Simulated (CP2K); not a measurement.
# BHSeClF (SMILES FB(Cl)[SeH]) at GFN2-xTB

What is the vertical ionisation energy of BHSeClF at GFN2-xTB? The job is set up through an ASE script.

The calculation is run with CP2K 2026.2.

2 further runs of the same task are left out: 1 that didn't finish, 1 set aside as unsound or not needed.

**1. Starting point**

The species is BHSeClF (5 atoms), meant as a singlet with charge 0. As SMILES, `FB(Cl)[SeH]`. Geometry: a GFN2-xTB relaxation, a rough one for these elements and not checked as a minimum. This is one conformer, not always the lowest.

Bond lengths: F1–B2 1.319 Å, B2–Cl3 1.717 Å, B2–Se4 1.915 Å, Se4–H5 1.440 Å. Angles: F1–B2–Cl3 118.7°, F1–B2–Se4 117.3°, Cl3–B2–Se4 124.0°, B2–Se4–H5 97.4°.

**2. Energy and forces at GFN2-xTB**

File molecule.xyz:

```xyz
5

F      1.325270    -1.306810    -0.087840
B      0.306280    -0.495130     0.117880
Cl    -0.859500    -0.920030     1.304340
Se     0.221380     1.094050    -0.946820
H     -0.993430     1.627910    -0.387560
```

File cp2k_ase.py:

```python
import numpy as np
from ase.io import read
from ase.calculators.cp2k import CP2K

atoms = read("molecule.xyz")
atoms.set_cell([18.3, 18.9, 18.3])
atoms.center()
cp2k_input = """
&FORCE_EVAL
 METHOD QUICKSTEP
 &DFT
  &QS
   METHOD XTB
   EPS_DEFAULT 1.0E-10
   &XTB
    GFN_TYPE TBLITE
    &TBLITE
     METHOD GFN2
    &END TBLITE
    CHECK_ATOMIC_CHARGES F
   &END XTB
  &END QS
  &POISSON
   PERIODIC NONE
   POISSON_SOLVER ANALYTIC
  &END POISSON
  &SCF
   SCF_GUESS ATOMIC
   EPS_SCF 1.0E-06
   MAX_SCF 150
   ADDED_MOS 8
   &DIAGONALIZATION
    ALGORITHM STANDARD
   &END DIAGONALIZATION
   &MIXING
    METHOD DIRECT_P_MIXING
    ALPHA 0.4
   &END MIXING
  &END SCF
  &PRINT
   &MOMENTS
    PERIODIC F
    REFERENCE COM
    MAX_MOMENT 1
   &END MOMENTS
   &MO ON
    ENERGIES T
    OCCUPATION_NUMBERS T
    NDIGITS 6
    &EACH
     QS_SCF 0
    &END EACH
    ADD_LAST NUMERIC
   &END MO
   &HIRSHFELD OFF
   &END HIRSHFELD
  &END PRINT
 &END DFT
 &SUBSYS
 &END SUBSYS
&END FORCE_EVAL
"""
cp2k = CP2K(command="cp2k.psmp -s", label="run", inp=cp2k_input, basis_set=None, basis_set_file=None, potential_file=None, pseudo_potential=None, xc=None, cutoff=None, max_scf=None, charge=None, uks=False,
            force_eval_method=None, print_level="LOW", poisson_solver=None, stress_tensor=False)
atoms.calc = cp2k
e = atoms.get_potential_energy()
f = atoms.get_forces()
print(f"energy = {e:.6f} eV")
print("forces (eV/angstrom):")
for s, v in zip(atoms.get_chemical_symbols(), f):
    print(f"{s:2s} {v[0]:10.5f} {v[1]:10.5f} {v[2]:10.5f}")
```

The run is started by

```bash
$ OMP_NUM_THREADS=1 python cp2k_ase.py
```

Log:

```text
energy = -388.833984 eV
forces (eV/angstrom):
F     0.02271   -0.02246    0.00305
B    -0.02939    0.01496   -0.00535
Cl    0.00905    0.00148   -0.00068
Se   -0.00281    0.00547    0.00725
H     0.00045    0.00056   -0.00427
```

run.out, cut to the lines that bear on the results:

```text
CP2K| version string:                                       CP2K version 2026.2
[...]
 GLOBAL| Method name                                                        CP2K
[...]
 GLOBAL| Run type                                                   ENERGY_FORCE
[...]
 *** WARNING in qs_kind_types.F:2330 :: Information provided in the input ***
 *** file regarding BASIS for KIND <F> will be ignored!                   ***
 *** WARNING in qs_kind_types.F:2330 :: Information provided in the input ***
 *** file regarding BASIS for KIND <B> will be ignored!                   ***
 *** WARNING in qs_kind_types.F:2330 :: Information provided in the input ***
 *** file regarding BASIS for KIND <Cl> will be ignored!                  ***
 *** WARNING in qs_kind_types.F:2330 :: Information provided in the input ***
 *** file regarding BASIS for KIND <Se> will be ignored!                  ***
 *** WARNING in qs_kind_types.F:2330 :: Information provided in the input ***
[... 81 lines left out ...]
  *** SCF run converged in    19 steps ***
[...]
 ENERGY| Total FORCE_EVAL ( QS ) energy [hartree]            -14.289386595550001
[...]
```

Wall time 0.68 s (1 thread of Arm Neoverse V2, shared host).

**3. The doublet cation**

molecule.xyz is that of step 2.

File cp2k_ase.py:

```python
import numpy as np
from ase.io import read
from ase.calculators.cp2k import CP2K

atoms = read("molecule.xyz")
atoms.set_cell([18.3, 18.9, 18.3])
atoms.center()
template = """
&FORCE_EVAL
   METHOD Quickstep
   &DFT
      CHARGE 1
      MULTIPLICITY 2
      UKS T
      ! Quickstep
      &QS
         METHOD XTB
         EPS_DEFAULT 1.0E-10
         &XTB
            GFN_TYPE TBLITE
            &TBLITE
               METHOD GFN2
            &END TBLITE
            CHECK_ATOMIC_CHARGES F
         &END XTB
      &END QS
      ! no periodic images
      &POISSON
         PERIODIC NONE
         POISSON_SOLVER ANALYTIC
      &END POISSON
      ! self-consistent field
      &SCF
         SCF_GUESS ATOMIC
         EPS_SCF 1.0E-06
         MAX_SCF 150
         ADDED_MOS 2
         &DIAGONALIZATION
            ALGORITHM STANDARD
         &END DIAGONALIZATION
         &MIXING
            METHOD DIRECT_P_MIXING
            ALPHA 0.4
         &END MIXING
      &END SCF
      &PRINT
         &MOMENTS
            PERIODIC F
            REFERENCE COM
            MAX_MOMENT 1
         &END MOMENTS
         &MO ON
            ENERGIES T
            OCCUPATION_NUMBERS T
            NDIGITS 6
            &EACH
               QS_SCF 0
            &END EACH
            ADD_LAST NUMERIC
         &END MO
         &HIRSHFELD OFF
         &END HIRSHFELD
      &END PRINT
   &END DFT
   ! atoms, cell and kinds
   &SUBSYS
   &END SUBSYS
&END FORCE_EVAL
"""
calculator = CP2K(command="cp2k.psmp -s", label="run", inp=template, basis_set=None, basis_set_file=None, potential_file=None, pseudo_potential=None, xc=None, cutoff=None, max_scf=None, charge=None, uks=False,
            force_eval_method=None, print_level="LOW", poisson_solver=None, stress_tensor=False)
atoms.calc = calculator
print("E / eV:", round(atoms.get_potential_energy(), 6))
forces = atoms.get_forces()
print(np.array2string(forces, precision=5, suppress_small=True))
print("largest force / (eV/A): %.4f" % np.linalg.norm(forces, axis=1).max())
```

The run is started by

```bash
$ OMP_NUM_THREADS=1 python cp2k_ase.py
```

Log:

```text
E / eV: -374.610404
[[-0.49403  0.598   -0.04   ]
 [ 0.32853 -1.65496  0.9093 ]
 [ 0.18101  0.17399 -0.25667]
 [ 0.20193  0.76098 -0.69428]
 [-0.21744  0.12199  0.08165]]
largest force / (eV/A): 1.9167
```

run.out, cut to the lines that bear on the results:

```text
CP2K| version string:                                       CP2K version 2026.2
[...]
 GLOBAL| Method name                                                        CP2K
[...]
 GLOBAL| Run type                                                   ENERGY_FORCE
[...]
 *** WARNING in qs_kind_types.F:2330 :: Information provided in the input ***
 *** file regarding BASIS for KIND <F> will be ignored!                   ***
 *** WARNING in qs_kind_types.F:2330 :: Information provided in the input ***
 *** file regarding BASIS for KIND <B> will be ignored!                   ***
 *** WARNING in qs_kind_types.F:2330 :: Information provided in the input ***
 *** file regarding BASIS for KIND <Cl> will be ignored!                  ***
 *** WARNING in qs_kind_types.F:2330 :: Information provided in the input ***
 *** file regarding BASIS for KIND <Se> will be ignored!                  ***
 *** WARNING in qs_kind_types.F:2330 :: Information provided in the input ***
[... 99 lines left out ...]
  *** SCF run converged in    29 steps ***
[...]
 ENERGY| Total FORCE_EVAL ( QS ) energy [hartree]            -13.766679642240433
[...]
```

It took 0.7 s on 1 thread of Arm Neoverse V2, shared host.

**4. Results**

At GFN2-xTB:

```
                                                  quantity         value
                             singlet BHSeClF: total energy  -14.28939 Eh
singlet BHSeClF: dipole moment (from atomic charges alone)        2.03 D
                              singlet BHSeClF: HOMO energy     -11.35 eV
                              singlet BHSeClF: LUMO energy      -7.18 eV
                            singlet BHSeClF: HOMO–LUMO gap       4.17 eV
                              doublet cation: total energy  -13.76668 Eh
        doublet cation: HOMO energy (highest over α and β)     -17.42 eV
         doublet cation: LUMO energy (lowest over α and β)     -17.20 eV
        vertical ionisation energy (to the doublet cation)     14.224 eV
```

Removing an electron at fixed nuclei costs 14.22 eV (328 kcal/mol). xTB total energies overstate such differences by several eV unless an empirical shift is taken off; none is applied here. The dipole (singlet BHSeClF) comes from point charges on the atoms alone, without atomic dipoles, so it is partial.
